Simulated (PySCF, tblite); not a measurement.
# C₅H₁₆BNSi₂: geometry, infrared bands and NMR shifts

What infrared bands and NMR shifts should C₅H₁₆BNSi₂ (`CB(C)N[Si@H]1C[Si@H](C)C1`) show?

Computed with tblite 0.8.0 and PySCF 2.14.0, with density-fitted response routines of our own, on a single molecule in the gas phase. Atoms count from 0, in the outputs and in this text.

### 1 The starting structure

25 atoms, charge 0, multiplicity 1; geometry from: force field or distance geometry start.

Bonds of the start (Å): C0–B1 1.58, B1–C2 1.56, B1–N3 1.51, N3–Si4 1.79, Si4–C5 1.87, C5–Si6 1.86, Si6–C7 1.86, Si6–C8 1.86, C8–Si4 1.87, C0–H9 1.12, C0–H10 1.10, C0–H11 1.11, C2–H12 1.11, C2–H13 1.10, C2–H14 1.10, N3–H15 1.01, Si4–H16 1.46, C5–H17 1.10, C5–H18 1.11, Si6–H19 1.45, C7–H20 1.12, C7–H21 1.11, C7–H22 1.11, C8–H23 1.10, C8–H24 1.11.

### 2 Relaxing the molecule with GFN2-xTB

Job settings and geometry (Å):

```
{"job": {"kind": "relax", "xc": "GFN2-xTB", "basis": "xTB"}, "charge": 0, "multiplicity": 1}
C     -3.798400    -0.806100     0.685300
B     -2.483500    -0.075700     0.195500
C     -2.601800     1.392600    -0.332600
N     -1.252800    -0.845500    -0.238000
Si     0.250200    -0.174500     0.462900
C      1.542500    -1.520700     0.560200
Si     2.773200    -0.438600    -0.312500
C      3.939100     0.539700     0.755800
C      1.342200     0.635300    -0.826800
H     -4.508600    -0.010900     1.040500
H     -3.548200    -1.465200     1.523800
H     -4.296900    -1.335800    -0.154100
H     -3.636200     1.625300    -0.663700
H     -2.309800     2.090800     0.461500
H     -1.920400     1.541700    -1.183500
H     -1.186200    -0.910400    -1.248500
H      0.076800     0.619400     1.677200
H      1.799300    -1.857600     1.578400
H      1.244600    -2.355000    -0.110800
H      3.418900    -1.010900    -1.482000
H      3.396000     1.386700     1.258000
H      4.407000    -0.055600     1.562200
H      4.724100     0.962600     0.086600
H      1.551000     1.694800    -0.629300
H      1.067100     0.397700    -1.878400
```

Started as:

```sh
OMP_NUM_THREADS=1 python probes_run.py task.json out
```

One launch serves the whole session: the jobs run in the order shown.

Log:

```text
step      E/eV     max force
  0    -719.09994    2.255
  1    -719.41242    1.268
  2    -719.54671    0.865
  3    -719.63003    0.685
  4    -719.69023    0.407
  5    -719.72145    0.390
  6    -719.75324    0.433
  7    -719.77777    0.318
  8    -719.79369    0.216
  9    -719.80428    0.209
 10    -719.81449    0.302
 11    -719.82596    0.371
 12    -719.83841    0.316
 13    -719.85081    0.229
 14    -719.86391    0.271
 15    -719.87955    0.321
 16    -719.89850    0.342
 17    -719.92052    0.377
 18    -719.94570    0.446
 19    -719.97639    0.453
 20    -719.97437    1.720
 21    -720.03086    0.882
 22    -720.07473    0.477
 23    -720.12955    0.759
 24    -720.16364    0.676
 25    -720.19977    0.843
 26    -720.14683    2.588
 27    -720.24427    0.488
 28    -720.25613    0.331
 29    -720.28225    0.267
 30    -720.29809    0.349
 31    -720.31765    0.291
 32    -720.33050    0.238
 33    -720.34421    0.253
 34    -720.35535    0.201
 35    -720.36421    0.178
 36    -720.37106    0.181
 37    -720.37692    0.210
 38    -720.38293    0.306
 39    -720.39018    0.234
 40    -720.39937    0.184
 41    -720.40898    0.208
 42    -720.42163    0.256
 43    -720.43424    0.220
 44    -720.44522    0.224
 45    -720.45465    0.225
 46    -720.46414    0.196
 47    -720.47332    0.243
 48    -720.48042    0.177
 49    -720.48522    0.190
 50    -720.48930    0.197
 51    -720.49323    0.137
 52    -720.49663    0.171
 53    -720.49945    0.144
 54    -720.50217    0.156
 55    -720.50524    0.142
 56    -720.50868    0.113
 57    -720.51175    0.159
 58    -720.51491    0.203
 59    -720.51868    0.176
 60    -720.52292    0.189
 61    -720.52666    0.122
 62    -720.52973    0.104
 63    -720.53252    0.112
 64    -720.53543    0.156
 65    -720.53817    0.136
 66    -720.54060    0.093
 67    -720.54291    0.120
 68    -720.54600    0.144
 69    -720.55011    0.166
 70    -720.55517    0.184
 71    -720.56011    0.217
 72    -720.56428    0.192
 73    -720.56712    0.115
 74    -720.56921    0.085
 75    -720.57096    0.095
 76    -720.57274    0.124
 77    -720.57409    0.086
 78    -720.57525    0.084
 79    -720.57620    0.088
 80    -720.57730    0.089
 81    -720.57870    0.099
 82    -720.58023    0.088
 83    -720.58155    0.083
 84    -720.58274    0.082
 85    -720.58415    0.082
 86    -720.58608    0.099
 87    -720.58837    0.126
 88    -720.59057    0.108
 89    -720.59244    0.101
 90    -720.59435    0.127
 91    -720.59643    0.121
 92    -720.59857    0.098
 93    -720.60012    0.076
 94    -720.60150    0.088
 95    -720.60303    0.093
 96    -720.60489    0.112
 97    -720.60683    0.102
 98    -720.60859    0.085
 99    -720.60999    0.112
100    -720.61121    0.093
101    -720.61243    0.087
102    -720.61395    0.076
103    -720.61549    0.098
104    -720.61663    0.088
105    -720.61757    0.064
106    -720.61825    0.056
107    -720.61877    0.043
108    -720.61921    0.045
109    -720.61962    0.052
110    -720.62003    0.044
111    -720.62044    0.043
112    -720.62083    0.047
113    -720.62122    0.036
114    -720.62165    0.050
115    -720.62219    0.058
116    -720.62284    0.062
117    -720.62345    0.048
118    -720.62398    0.050
119    -720.62438    0.052
120    -720.62477    0.061
121    -720.62511    0.058
122    -720.62543    0.058
123    -720.62571    0.056
124    -720.62607    0.065
125    -720.62660    0.093
126    -720.62736    0.102
127    -720.62820    0.075
128    -720.62887    0.058
129    -720.62928    0.037
130    -720.62952    0.037
131    -720.62972    0.030
132    -720.62991    0.027
133    -720.63010    0.029
134    -720.63029    0.034
135    -720.63048    0.035
136    -720.63064    0.025
137    -720.63078    0.023
138    -720.63093    0.025
139    -720.63114    0.037
140    -720.63142    0.037
141    -720.63178    0.046
142    -720.63216    0.043
143    -720.63257    0.040
144    -720.63299    0.047
145    -720.63341    0.043
146    -720.63381    0.048
147    -720.63417    0.038
148    -720.63456    0.045
149    -720.63490    0.050
150    -720.63534    0.051
151    -720.63573    0.043
152    -720.63612    0.046
153    -720.63651    0.047
154    -720.63694    0.039
155    -720.63736    0.043
156    -720.63778    0.071
157    -720.63830    0.085
158    -720.63911    0.075
159    -720.64005    0.042
160    -720.64043    0.038
161    -720.64077    0.048
162    -720.64098    0.039
163    -720.64127    0.029
164    -720.64159    0.028
165    -720.64188    0.031
166    -720.64213    0.031
167    -720.64242    0.034
168    -720.64280    0.032
169    -720.64317    0.034
170    -720.64348    0.030
171    -720.64376    0.032
172    -720.64405    0.037
173    -720.64435    0.037
174    -720.64459    0.033
175    -720.64478    0.030
176    -720.64492    0.030
177    -720.64506    0.024
178    -720.64520    0.020
179    -720.64532    0.020
180    -720.64545    0.025
181    -720.64557    0.026
182    -720.64569    0.020
183    -720.64576    0.016
184    -720.64582    0.017
185    -720.64587    0.015
186    -720.64593    0.014
187    -720.64600    0.020
188    -720.64609    0.022
189    -720.64616    0.019
190    -720.64621    0.015
191    -720.64625    0.015
192    -720.64629    0.013
193    -720.64632    0.013
194    -720.64635    0.010
195    -720.64637    0.009
```

Along the way: (not every step is listed)

| step | energy from step 0 (eV) | largest force (eV/Å) |
| --- | --- | --- |
| 0 | 0.0000 | 2.2555 |
| 1 | -0.3125 | 1.2684 |
| 2 | -0.4468 | 0.8645 |
| 3 | -0.5301 | 0.6853 |
| 4 | -0.5903 | 0.4067 |
| 5 | -0.6215 | 0.3899 |
| 6 | -0.6533 | 0.4327 |
| 7 | -0.6778 | 0.3184 |
| 8 | -0.6938 | 0.2157 |
| 26 | -1.0469 | 2.5885 |
| 44 | -1.3453 | 0.2244 |
| 62 | -1.4298 | 0.1043 |
| 80 | -1.4774 | 0.0892 |
| 98 | -1.5087 | 0.0846 |
| 116 | -1.5229 | 0.0625 |
| 134 | -1.5303 | 0.0340 |
| 152 | -1.5362 | 0.0462 |
| 170 | -1.5435 | 0.0299 |
| 188 | -1.5462 | 0.0220 |
| 190 | -1.5463 | 0.0154 |
| 191 | -1.5463 | 0.0153 |
| 192 | -1.5464 | 0.0132 |
| 193 | -1.5464 | 0.0130 |
| 194 | -1.5464 | 0.0103 |
| 195 | -1.5464 | 0.0085 |

Distances of close pairs at the start and the end, largest changes first:

| bond | before (Å) | after (Å) | change (Å) |
| --- | --- | --- | --- |
| B1–N3 | 1.515 | 1.402 | -0.113 |
| C5–Si6 | 1.857 | 1.917 | +0.060 |
| Si6–C8 | 1.862 | 1.921 | +0.059 |
| N3–Si4 | 1.789 | 1.741 | -0.048 |
| Si4–C5 | 1.869 | 1.915 | +0.047 |
| Si4–C8 | 1.874 | 1.917 | +0.043 |
| C7–H20 | 1.125 | 1.086 | -0.039 |
| Si6–C7 | 1.859 | 1.896 | +0.036 |

The next job starts from the end point, and lists it.

### 3 Harmonic vibrations with GFN2-xTB

Job settings and geometry (Å):

```
{"job": {"kind": "ir", "xc": "GFN2-xTB", "basis": "xTB"}, "charge": 0, "multiplicity": 1}
C     -3.801868    -0.982304    -0.233703
B     -2.531686    -0.075679     0.057458
C     -2.621097     1.502082    -0.063604
N     -1.316903    -0.657567     0.446674
Si     0.202503     0.098265     0.834227
C      1.575998    -1.216429     1.065767
Si     2.607407    -0.469848    -0.367239
C      4.230318     0.335192     0.190832
C      1.190839     0.795720    -0.652567
H     -4.627933    -0.708312     0.421038
H     -3.620966    -2.047623    -0.103845
H     -4.160916    -0.832270    -1.250688
H     -3.505955     1.842994    -0.595654
H     -2.650203     1.950561     0.928281
H     -1.747488     1.916707    -0.560627
H     -1.307300    -1.664505     0.522017
H      0.028680     1.023890     1.960936
H      2.058397    -1.191025     2.038120
H      1.262857    -2.243731     0.900907
H      2.852284    -1.387744    -1.490564
H      4.074502     0.970714     1.057164
H      4.969082    -0.413621     0.456588
H      4.653750     0.947318    -0.598808
H      1.485038     1.837813    -0.563694
H      0.689724     0.693546    -1.611190
```

Log:

```text
mode    cm-1     km/mol
  1      24.4      0.04
  2      38.2      0.34
  3      48.0      0.21
  4      64.7      0.31
  5      80.8      1.88
  6      99.1      0.11
  7     121.3      0.04
  8     149.2      0.41
  9     158.6      0.64
 10     208.2      0.58
 11     236.8     12.05
 12     282.6      5.66
 13     330.1      0.50
 14     364.3      1.33
 15     401.8      1.85
 16     536.5      2.83
 17     571.3     68.43
 18     587.0     91.89
 19     603.9     44.96
 20     611.4     11.51
 21     631.1      7.02
 22     661.5    137.24
 23     678.9      2.13
 24     680.9     12.66
 25     707.9    141.33
 26     737.1    121.70
 27     743.1    172.62
 28     768.5      3.71
 29     795.5    109.53
 30     825.9    233.30
 31     831.2    225.08
 32     845.4     21.64
 33     862.0     42.42
 34     902.2    133.66
 35     912.1      1.46
 36     942.0     28.64
 37     964.7      8.97
 38    1080.1    127.62
 39    1086.3     43.00
 40    1102.4     71.91
 41    1257.6     73.43
 42    1358.2    808.33
 43    1369.2      5.50
 44    1389.1     29.18
 45    1394.9      3.84
 46    1461.3      5.14
 47    1469.7      2.63
 48    1488.1      0.03
 49    1492.1      0.12
 50    1498.8      1.27
 51    1499.5      0.01
 52    1502.0      0.04
 53    1508.3      0.65
 54    2184.3    326.80
 55    2204.9    470.77
 56    3008.2      8.22
 57    3008.3     10.00
 58    3011.5     35.48
 59    3012.3     99.96
 60    3017.1     50.67
 61    3018.5     19.29
 62    3023.1     28.99
 63    3025.7     19.29
 64    3033.5     70.52
 65    3038.6     26.89
 66    3041.3     34.63
 67    3046.5     39.62
 68    3049.7     21.22
 69    3430.0      4.67
```

The strongest bands and the atoms that carry them (share of the mass-weighted mode):

| cm⁻¹ | km/mol | atoms |
| --- | --- | --- |
| 662 | 137.2 | H16 38 %, C8 13 % |
| 708 | 141.3 | C5 19 %, C8 15 %, H19 11 % |
| 743 | 172.6 | C5 30 %, Si4 11 % |
| 826 | 233.3 | H21 32 %, C7 12 %, Si6 11 % |
| 831 | 225.1 | H22 26 %, Si6 15 %, H20 13 %, C7 12 % |
| 1358 | 808.3 | B1 52 %, N3 37 % |
| 2184 | 326.8 | H19 95 % |
| 2205 | 470.8 | H16 95 % |

### 4 Shielding tensors: PBE0/pcSseg-1

The job, as its differences from that of step 3:

```diff
@@ -1,2 +1,2 @@
-{"job": {"kind": "ir", "xc": "GFN2-xTB", "basis": "xTB"}, "charge": 0, "multiplicity": 1}
+{"job": {"kind": "nmr", "xc": "PBE0", "basis": "pcSseg-1"}, "charge": 0, "multiplicity": 1}
 C     -3.801868    -0.982304    -0.233703
```

Method: GIAO PBE0/pcSseg-1 NMR shielding, non-relativistic, gas phase.

Log:

```text
coarse grid: 20752 points
cycle   1  E = -858.0227081710  dE =  6.726e-01  |g| = 7.619e-01  |ddm| = 4.376e+00
cycle   2  E = -857.9717774561  dE =  5.093e-02  |g| = 8.796e-01  |ddm| = 1.420e+00
cycle   3  E = -858.1680716794  dE = -1.963e-01  |g| = 6.515e-02  |ddm| = 8.368e-01
cycle   4  E = -858.1688572504  dE = -7.856e-04  |g| = 3.475e-02  |ddm| = 8.643e-02
cycle   5  E = -858.1691326747  dE = -2.754e-04  |g| = 6.156e-03  |ddm| = 2.829e-02
cycle   6  E = -858.1691411860  dE = -8.511e-06  |g| = 2.088e-03  |ddm| = 8.230e-03
final grid: 188048 points
cycle   7  E = -858.2158492771  dE = -4.371e-05  |g| = 1.036e-02  |ddm| = 3.024e-02
cycle   8  E = -858.2158382259  dE =  1.105e-05  |g| = 1.228e-02  |ddm| = 1.971e-02
cycle   9  E = -858.2158767844  dE = -3.856e-05  |g| = 6.774e-04  |ddm| = 1.094e-02
cycle  10  E = -858.2158768840  dE = -9.966e-08  |g| = 2.441e-04  |ddm| = 8.585e-04
cycle  11  E = -858.2158768993  dE = -1.526e-08  |g| = 3.684e-05  |ddm| = 2.416e-04
cycle  12  E = -858.2158768995  dE = -2.324e-10  |g| = 1.619e-05  |ddm| = 4.773e-05
converged SCF energy = -858.2158768995

GIAO shielding tensors (ppm)
atom      isotropic    diamagn.    paramagn.     s11        s22        s33       span
  0 C      175.650     252.234     -76.584    165.076    166.815    195.060     29.983
  1 B       49.904     190.111    -140.207      9.559     27.164    112.988    103.428
  2 C      182.905     255.632     -72.727    174.677    182.230    191.808     17.131
  3 N      141.670     327.380    -185.710     50.286    184.979    189.745    139.459
  4 Si     363.057     883.583    -520.526    335.089    366.540    387.544     52.455
  5 C      182.500     262.266     -79.767    161.852    189.910    195.737     33.884
  6 Si     365.510     882.885    -517.374    327.916    382.430    386.185     58.269
  7 C      187.122     252.249     -65.128    182.216    186.549    192.600     10.383
  8 C      177.962     262.244     -84.282    158.769    180.044    195.073     36.304
  9 H       31.023      28.036       2.987     27.377     29.055     36.637      9.260
 10 H       31.699      31.342       0.357     27.384     30.655     37.059      9.675
 11 H       31.042      29.943       1.099     27.595     29.023     36.507      8.912
 12 H       31.220      30.572       0.649     26.811     29.594     37.256     10.445
 13 H       31.415      31.839      -0.425     27.013     30.100     37.130     10.118
 14 H       31.385      35.302      -3.916     25.898     31.586     36.673     10.775
 15 H       27.702      35.431      -7.729     21.524     29.502     32.080     10.556
 16 H       26.122      32.640      -6.518     22.343     25.548     30.475      8.132
 17 H       31.167      32.721      -1.554     26.799     28.927     37.776     10.977
 18 H       31.304      34.252      -2.948     27.019     29.073     37.821     10.802
 19 H       26.623      30.904      -4.281     23.460     24.829     31.581      8.121
 20 H       31.479      31.806      -0.327     27.090     30.174     37.174     10.084
 21 H       31.379      27.218       4.161     26.900     28.203     39.035     12.135
 22 H       31.391      28.585       2.806     26.910     28.416     38.846     11.936
 23 H       31.148      34.415      -3.267     26.426     29.909     37.110     10.684
 24 H       31.095      35.660      -4.565     26.928     29.431     36.927      9.999
```

Wall time 2.1 min (1 thread of Arm Neoverse N1, shared host); peak memory 1.1 GiB.

The references, computed at this level on geometries of the same kind, shield at (ppm): 1H TMS 31.72, 13C TMS 186.9, 29Si TMS 349.2, 15N NH3 267.7, 11B BF3·OEt2 100.1. Their shielding less the atom's gives the shift. The references are single molecules in the gas phase, so shifts against H2O, NH3, PH3, H3PO4 or CFCl3 are not on the usual liquid scales and can be off by tens of ppm. Atoms listed in one row are averaged.

| atoms | environment | σ (ppm) | δ (ppm) | δ scaled to CDCl3 |
| --- | --- | --- | --- | --- |
| C0, C2 | methyl carbon bonded to B | 179.3 | 7.6 | 5.5 |
| C5, C8 | sp3 CH2 bonded to 2 Si | 180.2 | 6.7 | 4.6 |
| C7 | methyl carbon bonded to Si | 187.1 | -0.2 | -2.1 |
| H16 | hydrogen on a silicon bonded to 2 C, N, in a 4-membered ring | 26.12 | 5.60 | – |
| H19 | hydrogen on a silicon bonded to 3 C, in a 4-membered ring | 26.62 | 5.09 | – |
| H15 | hydrogen on a nitrogen bonded to B, Si | 27.70 | 4.02 | – |
| H17, H23 | hydrogen on an sp3 CH2 bonded to 2 Si | 31.16 | 0.56 | 0.63 |
| H18, H24 | hydrogen on an sp3 CH2 bonded to 2 Si | 31.20 | 0.52 | 0.59 |
| H9, H10, H11, H12, H13, H14 | hydrogen on a methyl carbon bonded to B | 31.30 | 0.42 | 0.50 |
| H20, H21, H22 | hydrogen on a methyl carbon bonded to Si | 31.42 | 0.30 | 0.39 |
| B1 | boron bonded to 2 C, N | 49.9 | 50.2 | – |
| N3 | nitrogen bonded to B, Si, H | 141.7 | 126.1 | – |
| Si4 | silicon bonded to 2 C, N, H, in a 4-membered ring | 363.1 | -13.9 | – |
| Si6 | silicon bonded to 3 C, H, in a 4-membered ring | 365.5 | -16.4 | – |

The scaled column applies a straight-line fit of computed shieldings to shifts measured in CDCl3 (root-mean-square error 0.16 ppm for H, 1.9 ppm for C).

The run also stored atomic charges by several schemes (e):

| atoms | Mulliken | IAO | Hirshfeld | ESP fit |
| --- | --- | --- | --- | --- |
| C0, C2 | -0.53 | -0.58 | -0.20 | -0.77 |
| B1 | 0.46 | 0.30 | 0.19 | 0.90 |
| N3 | -0.66 | -0.65 | -0.27 | -1.04 |
| Si4 | 0.92 | 1.03 | 0.41 | 0.97 |
| C5, C8 | -0.86 | -0.86 | -0.27 | -0.83 |
| Si6 | 0.81 | 0.92 | 0.38 | 0.90 |
| C7 | -0.62 | -0.72 | -0.21 | -0.78 |

Mayer bond orders: C0–B1 1.03, B1–C2 1.01, B1–N3 1.25, N3–Si4 0.95, Si4–C5 0.91, C5–Si6 0.91, Si6–C7 0.98, Si6–C8 0.91, C8–Si4 0.89.

Ring of atoms Si4, C5, Si6, C8: NICS(0) 0.6, NICS(1) -1.1, NICS(1)zz 4.9 ppm (means of both faces).

Orbitals, density, ELF and potential are computed afterwards from the orbital file.

Frontier orbitals at PBE0/pcSseg-1, with the share of their density that lies nearest to each atom:

| orbital | energy (eV) | lies on |
| --- | --- | --- |
| HOMO | -7.44 | C8 24 %; N3 19 %; H16 11 % |
| LUMO | 0.41 | B1 20 %; Si4 12 %; Si6 9 % |

ELF in a plane through or near 10 of the atoms.

Values, 10 rows by 14 columns:
```
0.00 0.00 0.00 0.00 0.00 0.00 0.00 0.00 0.00 0.00 0.00 0.00 0.00 0.00
0.00 0.00 0.00 0.00 0.00 0.01 0.01 0.00 0.00 0.00 0.00 0.00 0.00 0.00
0.00 0.00 0.00 0.00 0.03 0.83 0.98 0.00 0.22 0.01 0.80 0.03 0.00 0.00
0.00 0.00 0.16 0.01 0.21 0.70 0.83 0.03 0.99 0.02 0.92 0.17 0.02 0.00
0.00 0.12 1.00 0.73 0.39 0.89 0.65 0.57 0.51 0.37 0.60 0.99 0.45 0.00
0.00 0.04 0.64 0.56 0.75 0.42 0.80 0.18 0.34 0.28 0.26 0.36 0.03 0.00
0.00 0.01 0.40 0.55 0.06 0.55 0.66 0.31 0.51 0.33 0.78 0.02 0.00 0.00
0.00 0.00 0.03 0.04 0.00 0.97 0.76 0.01 0.98 0.59 0.99 0.23 0.00 0.00
0.00 0.00 0.00 0.00 0.00 0.04 0.02 0.00 0.15 0.06 0.13 0.00 0.00 0.00
0.00 0.00 0.00 0.00 0.00 0.00 0.00 0.00 0.00 0.00 0.00 0.00 0.00 0.00
```
The map spans 15.2 Å across and 9.9 Å up, centred on the molecule. Atoms in the plane (x, y in Å): B1 (2.5, 0.1), C2 (2.6, -1.5), N3 (1.3, 0.7), C7 (-4.2, -0.3), H9 (4.6, 0.8), H12 (3.5, -2.0), H14 (1.8, -2.0), H15 (1.3, 1.7), H18 (-1.3, 2.4), H21 (-5.0, 0.5).

On the surface of density 0.002 e/bohr³ the electrostatic potential runs from -0.37 V near N3 to 1.24 V near H15.

### 5 Results

```
                                                               quantity                                         value
                              strongest single infrared mode (GFN2-xTB)                         1358 cm⁻¹, 808 km/mol
                                           zero-point energy (GFN2-xTB)                                126.0 kcal/mol
13C shifts against TMS (PBE0/pcSseg-1, means over atoms taken as alike)                            7.6, 6.7, -0.2 ppm
 1H shifts against TMS (PBE0/pcSseg-1, means over atoms taken as alike)  5.60, 5.09, 4.02, 0.56, 0.52, 0.42, 0.30 ppm
                            11B shifts against BF3·OEt2 (PBE0/pcSseg-1)                                      50.2 ppm
                                 15N shifts against NH3 (PBE0/pcSseg-1)                                     126.1 ppm
                                29Si shifts against TMS (PBE0/pcSseg-1)                              -13.9, -16.4 ppm
                                  surface potential, least and greatest                            -0.37 V and 1.24 V
```

What this shows: Relaxing lowered the energy by 1.546 eV in 195 steps; the close pair that moved most is B1–N3, from 1.515 to 1.402 Å. All 69 modes are real, so the xTB geometry is a minimum. The strongest single mode, at 1358 cm⁻¹, moves mainly B1 and N3. GFN2-xTB is a fitted tight-binding method: band positions and strengths are rough. Its intensities can rank the bands wrongly. At PBE0/pcSseg-1: The largest span, 139 ppm, is at N3, where the paramagnetic term is -186 ppm.
